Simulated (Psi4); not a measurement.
# NaBr (SMILES [Na][Br]): CCSD/STO-3G (sweep point 1)

What is the vertical ionisation energy of NaBr at CCSD/STO-3G (sweep point 1)? 

Program for the calculation: Psi4 1.11.

## (1) The molecule

NaBr: 2 atoms, total charge 0, spin state singlet. As SMILES, `[Na][Br]`. The coordinates come from a PBE0-D4/def2-TZVP relaxation.

Bond lengths: Na1–Br2 2.507 Å.

## (2) A single-point energy at CCSD/STO-3G (sweep point 1)

The input, job.py:

```python
import psi4

psi4.set_memory(1600000000)
psi4.set_num_threads(1)
psi4.set_output_file('run.log', False)

m = psi4.geometry("""
0 1
Na     1.067110    -0.379380     0.537360
Br    -1.067110     0.379380    -0.537360
symmetry c1
""")

psi4.set_options(dict(basis='STO-3G', puream=True, scf_type='pk', num_frozen_docc=10))

e, wfn = psi4.energy('ccsd', return_wfn=True)
print('E =', round(e, 9))
```

Launch:

```
$ python job.py
```

run.log:

```text
[...]
  Running in c1 symmetry.
[...]
  Nuclear repulsion =   81.261959260460401
[...]
  Multiplicity = 1
[...]
  Nalpha       = 23
  Nbeta        = 23
[...]
    Number of basis functions: 27
[...]
   @RHF iter   1: -2704.54195149261159   -2.04582e+00   7.46918e-03 ADIIS/DIIS
[...]
   @RHF iter   8: -2704.57972096550338   -7.73070e-12   8.04229e-09 DIIS
[...]
    Orbital Energies [Eh]
    ---------------------
    Doubly Occupied:
       1A   -484.150084     2A    -62.885922     3A    -57.434374
       4A    -57.433748     5A    -57.433748     6A    -40.287935
       7A     -8.852991     8A     -6.599929     9A     -6.596122
      10A     -6.596122    11A     -2.840006    12A     -1.952876
      13A     -1.951625    14A     -1.951625    15A     -1.948024
      16A     -1.948024    17A     -1.494051    18A     -1.494051
      19A     -1.493274    20A     -0.656880    21A     -0.167360
      22A     -0.144811    23A     -0.144811
[...]
  @RHF Final Energy: -2704.57972096550338
   => Energetics <=
    Nuclear Repulsion Energy =             81.2619592604604009
    One-Electron Energy =               -3958.7665691491065445
    Two-Electron Energy =                1172.9248889231423618
    Total Energy =                      -2704.5797209655038387
[...]
 Multipole Moments:
 ------------------------------------------------------------------------------------
     Multipole            Electronic (a.u.)      Nuclear  (a.u.)        Total (a.u.)
 ------------------------------------------------------------------------------------
 L = 1.  Multiply by 2.5417464519 to convert [e a0] to [Debye]
 Dipole X            :          0.0000000            0.0000000            0.0000000
 Dipole Y            :         -0.0000000            0.0000000           -0.0000000
 Dipole Z            :          0.9970086            2.9502806            3.9472892
 Magnitude           :                                                    3.9472892
[...]
      * MP2 total energy                      = -2704.621872006708600
[...]
      * CCSD total energy                     = -2704.623254054470181
```

On the terminal:

```text
E = -2704.623254054
```

It took 3.6 s on 1 thread of Intel Xeon at 2.70GHz, shared host; peak memory 0.19 GiB.

## (3) The doublet cation

The input, run.py:

```python
import psi4

psi4.set_memory('1600 MB')
psi4.set_num_threads(1)
psi4.core.set_output_file('psi4.out', False)

mol = psi4.geometry("""
1 2
Na     1.067110    -0.379380     0.537360
Br    -1.067110     0.379380    -0.537360
symmetry c1
""")

psi4.set_options({
    'reference': 'uhf',
    'puream': True,
    'scf_type': 'pk',
    'num_frozen_docc': 10,
    'maxiter': 100,
})

energy_value = psi4.energy('ccsd/STO-3G')
print(f'ccsd/STO-3G energy: {energy_value:.10f} Eh')
```

Launch:

```
$ python run.py
```

psi4.out:

```text
[...]
  Running in c1 symmetry.
[...]
  Nuclear repulsion =   81.261959260460401
[...]
  Multiplicity = 2
[...]
  Nalpha       = 23
  Nbeta        = 22
[...]
    Number of basis functions: 27
[...]
   @UHF iter   1: -2704.43257516256244   -1.93644e+00   6.71034e-03 ADIIS/DIIS
[...]
   @UHF iter   8: -2704.44792101446274   -2.72848e-12   3.74034e-09 DIIS
[...]
   @S^2 Observed:                7.503737579E-01
[...]
    Orbital Energies [Eh]
    ---------------------
    Alpha Occupied:
       1A   -484.729465     2A    -63.454462     3A    -58.008172
       4A    -58.001860     5A    -58.001425     6A    -40.524952
       7A     -9.401081     8A     -7.160707     9A     -7.138900
      10A     -7.135775    11A     -3.071776    12A     -2.509802
      13A     -2.505835    14A     -2.503327    15A     -2.489192
      16A     -2.489134    17A     -1.729025    18A     -1.726776
      19A     -1.726455    20A     -1.105331    21A     -0.632422
      22A     -0.587479    23A     -0.569349
    Alpha Virtual:
      24A      0.178301    25A      0.451062    26A      0.453116
[...]
  @UHF Final Energy: -2704.44792101446274
   => Energetics <=
    Nuclear Repulsion Energy =             81.2619592604604009
    One-Electron Energy =               -3937.9067268847020387
    Two-Electron Energy =                1152.1968466097789587
    Total Energy =                      -2704.4479210144627359
  UHF NO Occupations:
  HONO-2 :   21  A 1.9999963
  HONO-1 :   22  A 1.9998191
[...]
 Multipole Moments:
 ------------------------------------------------------------------------------------
     Multipole            Electronic (a.u.)      Nuclear  (a.u.)        Total (a.u.)
 ------------------------------------------------------------------------------------
 L = 1.  Multiply by 2.5417464519 to convert [e a0] to [Debye]
 Dipole X            :         -0.0000000            0.0000000           -0.0000000
 Dipole Y            :          0.0000000            0.0000000            0.0000000
 Dipole Z            :          0.3470791            2.9502806            3.2973597
 Magnitude           :                                                    3.2973597
[...]
      * MP2 total energy                      = -2704.487762352732716
[...]
      * CCSD total energy                     = -2704.489051300295159
```

On the terminal:

```text
ccsd/STO-3G energy: -2704.4890513003 Eh
```

Run time: 3.9 s. Hardware: 1 thread of Intel Xeon at 2.70GHz, shared host; peak memory 0.2 GiB.

## (4) Results

Level: CCSD/STO-3G (sweep point 1), 10 core orbitals frozen.

| quantity | value |
| --- | --- |
| singlet NaBr: total energy | -2704.62325 Eh |
| singlet NaBr: HOMO energy (Hartree–Fock orbitals) | -3.94 eV |
| singlet NaBr: LUMO energy (Hartree–Fock orbitals) | 10.41 eV |
| singlet NaBr: HOMO–LUMO gap (Hartree–Fock orbitals) | 14.36 eV |
| singlet NaBr: correlation energy (10 core orbitals frozen) | -43.5 mEh |
| singlet NaBr: T1 diagnostic | 0.005 |
| doublet cation: total energy | -2704.48905 Eh |
| doublet cation: HOMO energy (Hartree–Fock orbitals) (highest over α and β) | -14.62 eV |
| doublet cation: LUMO energy (Hartree–Fock orbitals) (lowest over α and β) | -3.31 eV |
| doublet cation: correlation energy (10 core orbitals frozen) | -41.1 mEh |
| doublet cation: ⟨S²⟩ of the reference determinant | 0.750 |
| doublet cation: T1 diagnostic | 0.005 |
| vertical ionisation energy (to the doublet cation) | 3.652 eV |

The vertical ionisation energy comes to 3.65 eV (352 kJ/mol). In a minimal basis such a difference can be off by several eV, whatever the method.
